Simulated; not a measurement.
# YZn: the cost of one run

Computed with an electronic-structure code (DFT PBE, scalar-relativistic, plane waves, PAW, unless a step's input says otherwise).

2 further runs of the same task are left out: 2 that didn't finish.

**1. The starting structure**

Symmetry: Fm-3m, No. 225, cubic system. Conventional cell: a = 5.926 Å, b = 5.926 Å, c = 5.926 Å, α = 90.00°, β = 90.00°, γ = 90.00°. Y (site symmetry m-3m) is surrounded by 6 Zn at 2.96 Å. Around Zn (site symmetry m-3m) lie 6 Y at 2.96 Å.

Structure file:

```cif
data_structure
_symmetry_space_group_name_H-M 'Fm-3m'
_symmetry_Int_Tables_number 225
_cell_length_a 5.9260
_cell_length_b 5.9260
_cell_length_c 5.9260
_cell_angle_alpha 90.000
_cell_angle_beta 90.000
_cell_angle_gamma 90.000
_cell_volume 208.10
loop_
_atom_site_label
_atom_site_type_symbol
_atom_site_symmetry_multiplicity
_atom_site_Wyckoff_symbol
_atom_site_fract_x
_atom_site_fract_y
_atom_site_fract_z
_atom_site_occupancy
Y1 Y 4 a 0.00000 0.00000 0.00000 1
Zn1 Zn 4 b 0.50000 0.00000 0.00000 1
```

The structure comes from the Materials Project (structure only).

**2. A distortion that keeps the symmetry**

What differs from the listed cell: strain xx, yy, zz, yz, xz, xy = -1.7, -1.7, -1.7, +0.0, +0.0, +0.0 %.

Contents of input.yaml:

```yaml
crystal:
  lattice:
    - [0.0, 2.9136236366, 2.9136236366]
    - [2.9136236366, 0.0, 2.9136236366]
    - [2.9136236366, 2.9136236366, 0.0]
  atoms:
    - { symbol: "Y", position: [0.0, 0.0, 0.0] }
    - { symbol: Zn, position: [0.5, 0.5, 0.5] }
basis:
  ecutwfc: 420
kpoints:
  mp_grid: { grid: [12, 12, 12] }
hamiltonian:
  xc: pbe
scf:
  occupations: { method: gaussian, width: 0.1 }
output:
  forces: true
  stress: true
  eigenvalues: true
```

Run with:

```sh
> dft run input.yaml --threads 1 --pin off --max-ram 1331MiB --backend cpu --events-out ev --progress --plain --runs-dir out
```

**Question.** How long does this run take on 1 thread of an x86-64 CPU, shared host, and how much memory does it need?

About 5.3 s, with a peak of 0.38 GiB.
